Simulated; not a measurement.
# TmZn: the cost of one run

Method: DFT PBE, scalar-relativistic, plane waves, PAW; 4f electrons in the core of a trivalent norm-conserving potential.

1 further run of the same task is left out (it didn't finish).

## (1) The structure to begin with

Symmetry: Fm-3m, No. 225, cubic system. The conventional cell has a = 5.399 Å, b = 5.399 Å, c = 5.399 Å, α = 90.00°, β = 90.00°, γ = 90.00°. Around Tm (site symmetry m-3m) lie 6 Zn at 2.70 Å. Around Zn (site symmetry m-3m) lie 6 Tm at 2.70 Å.

As a file:

```cif
data_structure
_symmetry_space_group_name_H-M 'P 1'
_symmetry_Int_Tables_number 1
_cell_length_a 3.8178
_cell_length_b 3.8178
_cell_length_c 3.8178
_cell_angle_alpha 60.000
_cell_angle_beta 60.000
_cell_angle_gamma 60.000
_cell_volume 39.35
loop_
_atom_site_label
_atom_site_type_symbol
_atom_site_fract_x
_atom_site_fract_y
_atom_site_fract_z
_atom_site_occupancy
Tm1 Tm 0.00000 0.00000 0.00000 1
Zn1 Zn 0.50000 0.50000 0.50000 1
```

Recipe of the guess: species swapped into a database cell of CeAs (Fm-3m, No. 225), with Tm on the Ce sites and Zn on the As sites. Lengths come from tabulated atomic sizes and are only a guess.

## (2) Probe: one point on a coarse mesh

The input, input.yaml:

```yaml
crystal:
  lattice:
    - [0.0, 2.69961213, 2.69961213]
    - [2.69961213, 0.0, 2.69961213]
    - [2.69961213, 2.69961213, 0.0]
  atoms:
    - { symbol: Tm, position: [0.0, 0.0, 0.0] }
    - { symbol: Zn, position: [0.5, 0.5, 0.5] }
basis:
  ecutwfc: 690
kpoints:
  mp_grid: { grid: [6, 6, 6] }
hamiltonian:
  xc: pbe
  pseudopotentials:
    kind: paw
    paw: { Tm: "pseudopotentials/pbe/nc/lanthanide_3plus/Tm.nc.paw" }
scf:
  occupations: { method: gaussian, width: 0.1 }
  lower_state_search: "off"
output:
  forces: true
  stress: true
  eigenvalues: true
```

On the command line:

```
> dft run input.yaml --threads 1 --pin off --max-ram 2560MiB --backend cpu --events-out ev --progress --plain --runs-dir out
```

Q: Estimate wall time and peak memory on 1 thread of Intel Xeon at 2.50GHz (Skylake/Cascade Lake), shared host.

About 3.9 s, with a peak of 0.33 GiB.
